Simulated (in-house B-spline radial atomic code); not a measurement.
# Ts³⁶⁺: ionisation energy by several methods

Wanted: one ionisation energy, Ts³⁶⁺ to configuration [Xe] 4f14 5d10 5f1 6s1, up the ladder of functionals.

Method: scalar-relativistic (X2C), several functionals, spin-polarised; spherical all-electron atom at the radial basis limit. Code: in-house B-spline radial atomic code version 1.

**1. The system**

- element: tennessine (Z = 117)
- charge: +36
- electrons: 81
- configuration: [Xe] 4f14 5d10 5f1 6s2
- nucleus: Fermi, rms radius 6.129 fm

The outer shells:

[Xe] 4f14 5d10 5f1 6s2
```
[Xe] core
4f [↑↓][↑↓][↑↓][↑↓][↑↓][↑↓][↑↓]
5d [↑↓][↑↓][↑↓][↑↓][↑↓]
5f [↑ ][  ][  ][  ][  ][  ][  ]
6s [↑↓]
```

Where spins are not typed, each open shell is filled with up spins first.

The configuration is taken from the isoelectronic series, and need not be the lowest at this charge.

**2. RPBE**

Settings of the run:

```ini
Z = 117
electrons = 81.0
configuration = [Xe] 4f14 5d10 5f1 6s2
hamiltonian = x2c
method = rpbe,pbe
spin_polarised = True
nucleus = fermi
rms_radius = 6.128898200322215
mass_number = 294
atomic_mass = 294.21084
speed_of_light = 137.035999084
```

Main fields of the result record, rounded:

```text
{
  "status": "converged",
  "scf [iteration, energy, orbital gradient]": [
    [1, -52295.1501554, 6.45],
    [2, -52438.2066212, 2.28],
    [3, -52460.9652832, 0.696],
    [4, -52463.0691806, 0.201],
    [5, -52463.2371047, 0.0856],
    [6, -52463.27244, 0.00497],
    [7, -52463.2724966, 7.6e-05],
    [8, -52463.2724966, 3.88e-06],
    [9, -52463.2724966, 3.58e-08]
  ],
  "energy [hartree]": {"total": -52463.2724966, "kinetic": 79401.8185642, "nuclear": -146099.416378, "coulomb": 14979.71661, "xc": -745.391292477},
  "orbitals [hartree, bohr; first row names the columns]": [
    ["name", "occ", "eps", "<r>", "<r^2>", "<1/r>", "r_max"],
    ["1s up", 1.0, -7969.4922, 0.0078905, 9.6973e-05, 271.03, 0.0034627],
    ["1s down", 1.0, -7969.4923, 0.0078905, 9.6973e-05, 271.03, 0.0034627],
    ["2s up", 1.0, -1691.5098, 0.036407, 0.0016512, 69.054, 0.030972],
    ["2s down", 1.0, -1691.5093, 0.036407, 0.0016512, 69.054, 0.030972],
    ["2p up", 3.0, -1263.1465, 0.037837, 0.0017871, 35.259, 0.028565],
    ["2p down", 3.0, -1263.1457, 0.037837, 0.0017871, 35.259, 0.028565],
    ["3s up", 1.0, -489.00825, 0.098207, 0.011232, 22.576, 0.091665],
    ["3s down", 1.0, -488.99126, 0.098205, 0.011232, 22.577, 0.091664],
    ["3p up", 3.0, -375.18441, 0.10828, 0.01376, 13.879, 0.10046],
    ["3p down", 3.0, -375.16481, 0.10828, 0.013759, 13.879, 0.10045],
    ["3d up", 5.0, -303.06467, 0.10228, 0.012224, 11.714, 0.084544],
    ["3d down", 5.0, -303.04832, 0.10228, 0.012223, 11.715, 0.084541],
    ["4s up", 1.0, -171.49614, 0.2104, 0.050256, 9.197, 0.20359],
    ["4s down", 1.0, -171.48527, 0.21041, 0.050258, 9.1963, 0.2036],
    ["4p up", 3.0, -134.30522, 0.2373, 0.064175, 6.3086, 0.22914],
    ["4p down", 3.0, -134.29655, 0.23729, 0.064169, 6.3086, 0.22915],
    ["4d up", 5.0, -107.29352, 0.24757, 0.070473, 5.4084, 0.23436],
    ["4d down", 5.0, -107.28322, 0.24754, 0.070457, 5.4086, 0.23436],
    ["5s up", 1.0, -74.085002, 0.40429, 0.18287, 4.2475, 0.39919],
    ["5s down", 1.0, -74.037898, 0.40416, 0.18276, 4.25, 0.39908],
    ["5p up", 3.0, -60.754614, 0.45916, 0.23624, 3.158, 0.45401],
    ["5p down", 3.0, -60.697933, 0.45906, 0.23615, 3.1592, 0.4539],
    ["4f up", 7.0, -85.015742, 0.23301, 0.062263, 4.9993, 0.19567],
    ["4f down", 7.0, -84.999083, 0.233, 0.062251, 4.9993, 0.1957],
    ["5d up", 5.0, -50.111507, 0.50118, 0.28299, 2.7255, 0.49309],
    ["5d down", 5.0, -50.052221, 0.50114, 0.28297, 2.7259, 0.49297],
    ["5f up", 1.0, -40.936617, 0.52796, 0.31649, 2.4385, 0.50948],
    ["6s up", 1.0, -40.161924, 0.69871, 0.54247, 2.2904, 0.71062],
    ["6s down", 1.0, -40.117693, 0.69913, 0.54309, 2.288, 0.71081]
  ],
  "sum_r [bohr^k]": {"-1": 1379.331, "1": 20.26723, "2": 8.317882},
  "ionisation_energy [hartree]": 40.6950777
}
```

Wall time 0.44 s (1 thread, shared host).

The run also solves the next ion with the same method; the record keeps the difference, ionisation_energy.

**3. LDA (VWN5)**

Changes to the settings of step 2:

```diff
@@ -4,3 +4,3 @@
 hamiltonian = x2c
-method = rpbe,pbe
+method = lda,vwn
 spin_polarised = True
```

Main fields:

```text
{
  "status": "converged",
  "scf [iteration, energy, orbital gradient]": [
    [1, -52259.1015446, 6.41],
    [2, -52401.654343, 2.33],
    [3, -52424.74009, 0.704],
    [4, -52426.8463072, 0.201],
    [5, -52427.0111723, 0.0872],
    [6, -52427.0466968, 0.0053],
    [7, -52427.0467629, 8.65e-05],
    [8, -52427.046763, 4.03e-06],
    [9, -52427.046763, 3.2e-08]
  ],
  "energy [hartree]": {"total": -52427.046763, "kinetic": 79251.1071808, "nuclear": -145946.217027, "coulomb": 14976.7799081, "xc": -708.716825329},
  "orbitals [hartree, bohr; first row names the columns]": [
    ["name", "occ", "eps", "<r>"],
    ["1s up", 1.0, -7961.0522, 0.0079018],
    ["1s down", 1.0, -7961.0523, 0.0079018],
    ["2s up", 1.0, -1689.6443, 0.036446],
    ["2s down", 1.0, -1689.6432, 0.036446],
    ["2p up", 3.0, -1262.9931, 0.037844],
    ["2p down", 3.0, -1262.9918, 0.037844],
    ["3s up", 1.0, -488.51226, 0.098295],
    ["3s down", 1.0, -488.49554, 0.098294],
    ["3p up", 3.0, -375.14343, 0.10831],
    ["3p down", 3.0, -375.12484, 0.10831],
    ["3d up", 5.0, -303.09021, 0.10229],
    ["3d down", 5.0, -303.07419, 0.10229],
    ["4s up", 1.0, -171.32098, 0.21055],
    ["4s down", 1.0, -171.30842, 0.21055],
    ["4p up", 3.0, -134.25969, 0.23744],
    ["4p down", 3.0, -134.24778, 0.23742],
    ["4d up", 5.0, -107.29275, 0.24767],
    ["4d down", 5.0, -107.27932, 0.24765],
    ["5s up", 1.0, -74.073956, 0.40412],
    ["5s down", 1.0, -74.029032, 0.40402],
    ["5p up", 3.0, -60.739622, 0.45906],
    ["5p down", 3.0, -60.687659, 0.459],
    ["4f up", 7.0, -85.038668, 0.23304],
    ["4f down", 7.0, -85.020869, 0.23302],
    ["5d up", 5.0, -50.103378, 0.50132],
    ["5d down", 5.0, -50.049927, 0.50131],
    ["5f up", 1.0, -40.947304, 0.52812],
    ["6s up", 1.0, -40.207039, 0.69871],
    ["6s down", 1.0, -40.16692, 0.69905]
  ],
  "sum_r [bohr^k]": {"-1": 1377.526, "1": 20.27114, "2": 8.321598},
  "ionisation_energy [hartree]": 40.7416851
}
```

Run time: 0.41 s. Hardware: 1 thread, shared host.

**4. exchange-only LDA**

Changes to the settings of step 3:

```diff
@@ -4,3 +4,3 @@
 hamiltonian = x2c
-method = lda,vwn
+method = lda,
 spin_polarised = True
```

Main fields:

```text
{
  "status": "converged",
  "scf [iteration, energy, orbital gradient]": [
    [1, -52249.1523582, 6.41],
    [2, -52391.4617175, 2.33],
    [3, -52414.5380495, 0.704],
    [4, -52416.6415927, 0.201],
    [5, -52416.8060114, 0.0872],
    [6, -52416.8415002, 0.00531],
    [7, -52416.8415669, 8.78e-05],
    [8, -52416.8415669, 4.12e-06],
    [9, -52416.8415669, 3.23e-08]
  ],
  "energy [hartree]": {"total": -52416.8415669, "kinetic": 79248.2399619, "nuclear": -145942.138419, "coulomb": 14975.5304818, "xc": -698.4735913},
  "orbitals [hartree, bohr; first row names the columns]": [
    ["name", "occ", "eps", "<r>"],
    ["1s up", 1.0, -7960.8775, 0.0079018],
    ["1s down", 1.0, -7960.8777, 0.0079018],
    ["2s up", 1.0, -1689.4972, 0.036446],
    ["2s down", 1.0, -1689.4962, 0.036446],
    ["2p up", 3.0, -1262.8484, 0.037845],
    ["2p down", 3.0, -1262.847, 0.037844],
    ["3s up", 1.0, -488.38125, 0.098296],
    ["3s down", 1.0, -488.36416, 0.098295],
    ["3p up", 3.0, -375.01419, 0.10832],
    ["3p down", 3.0, -374.99515, 0.10831],
    ["3d up", 5.0, -302.96101, 0.1023],
    ["3d down", 5.0, -302.94462, 0.10229],
    ["4s up", 1.0, -171.20071, 0.21056],
    ["4s down", 1.0, -171.18773, 0.21056],
    ["4p up", 3.0, -134.14154, 0.23745],
    ["4p down", 3.0, -134.12913, 0.23743],
    ["4d up", 5.0, -107.1757, 0.24769],
    ["4d down", 5.0, -107.16165, 0.24766],
    ["5s up", 1.0, -73.968438, 0.40417],
    ["5s down", 1.0, -73.920292, 0.40406],
    ["5p up", 3.0, -60.637433, 0.45915],
    ["5p down", 3.0, -60.581334, 0.45906],
    ["4f up", 7.0, -84.921285, 0.23306],
    ["4f down", 7.0, -84.902772, 0.23304],
    ["5d up", 5.0, -50.003997, 0.50145],
    ["5d down", 5.0, -49.945939, 0.50143],
    ["5f up", 1.0, -40.850043, 0.52835],
    ["6s up", 1.0, -40.122063, 0.69905],
    ["6s down", 1.0, -40.076867, 0.6994]
  ],
  "sum_r [bohr^k]": {"-1": 1377.49, "1": 20.27446, "2": 8.325314},
  "ionisation_energy [hartree]": 40.6473915
}
```

Run time: 0.41 s. Hardware: 1 thread, shared host.

**5. PBE**

Changes to the settings of step 4:

```diff
@@ -4,3 +4,3 @@
 hamiltonian = x2c
-method = lda,
+method = pbe,pbe
 spin_polarised = True
```

Main fields:

```text
{
  "status": "converged",
  "scf [iteration, energy, orbital gradient]": [
    [1, -52292.3351352, 6.45],
    [2, -52435.2989927, 2.29],
    [3, -52458.1078685, 0.697],
    [4, -52460.2126912, 0.201],
    [5, -52460.3801119, 0.0858],
    [6, -52460.4154992, 0.005],
    [7, -52460.4155567, 7.82e-05],
    [8, -52460.4155567, 3.7e-06],
    [9, -52460.4155567, 3.16e-08]
  ],
  "energy [hartree]": {"total": -52460.4155567, "kinetic": 79385.7607572, "nuclear": -146083.220236, "coulomb": 14979.5316841, "xc": -742.487761599},
  "orbitals [hartree, bohr; first row names the columns]": [
    ["name", "occ", "eps", "<r>"],
    ["1s up", 1.0, -7969.125, 0.0078915],
    ["1s down", 1.0, -7969.1252, 0.0078915],
    ["2s up", 1.0, -1691.3696, 0.036411],
    ["2s down", 1.0, -1691.369, 0.03641],
    ["2p up", 3.0, -1263.1903, 0.037836],
    ["2p down", 3.0, -1263.1894, 0.037836],
    ["3s up", 1.0, -488.97066, 0.098214],
    ["3s down", 1.0, -488.95368, 0.098212],
    ["3p up", 3.0, -375.19654, 0.10828],
    ["3p down", 3.0, -375.17702, 0.10828],
    ["3d up", 5.0, -303.07153, 0.10228],
    ["3d down", 5.0, -303.05521, 0.10228],
    ["4s up", 1.0, -171.48402, 0.21042],
    ["4s down", 1.0, -171.47297, 0.21042],
    ["4p up", 3.0, -134.30793, 0.2373],
    ["4p down", 3.0, -134.29893, 0.23729],
    ["4d up", 5.0, -107.29635, 0.24757],
    ["4d down", 5.0, -107.28576, 0.24755],
    ["5s up", 1.0, -74.084046, 0.40426],
    ["5s down", 1.0, -74.036942, 0.40413],
    ["5p up", 3.0, -60.752975, 0.45913],
    ["5p down", 3.0, -60.696428, 0.45904],
    ["4f up", 7.0, -85.019125, 0.23301],
    ["4f down", 7.0, -85.002363, 0.233],
    ["5d up", 5.0, -50.10915, 0.50123],
    ["5d down", 5.0, -50.050241, 0.5012],
    ["5f up", 1.0, -40.936652, 0.52807],
    ["6s up", 1.0, -40.174292, 0.69881],
    ["6s down", 1.0, -40.131361, 0.69921]
  ],
  "sum_r [bohr^k]": {"-1": 1379.127, "1": 20.26802, "2": 8.318893},
  "ionisation_energy [hartree]": 40.7085033
}
```

It took 0.44 s on 1 thread, shared host.

**6. All methods side by side**

| method | rung | total energy (hartree) | ΔSCF (eV) | −ε highest (eV) |
| --- | --- | --- | --- | --- |
| LDA (VWN5) | LDA | -52427.0468 | 1108.64 | 1093.00 (6s down) |
| exchange-only LDA | LDA | -52416.8416 | 1106.07 | 1090.55 (6s down) |
| RPBE | GGA | -52463.2725 | 1107.37 | 1091.66 (6s down) |
| PBE | GGA | -52460.4156 | 1107.73 | 1092.03 (6s down) |

What this shows: For the ionisation energy the methods span 2.57 eV, from exchange-only LDA (1106.07 eV) to LDA (VWN5) (1108.64 eV), which is 0.23 % of the mean. No tabulated value is at hand. Relativistic terms that a run leaves out are large in so heavy an atom.

Members of this set that are not shown: 3 used exact exchange with fractional occupations of an open shell, which is unsound here.

Cost against accuracy (CPU time on one thread of a shared host; * marks runs that also wrote radial tables):

| method | CPU time |
| --- | --- |
| LDA (VWN5) | 0.41 s |
| exchange-only LDA | 0.41 s |
| RPBE | 0.44 s |
| PBE | 0.44 s |
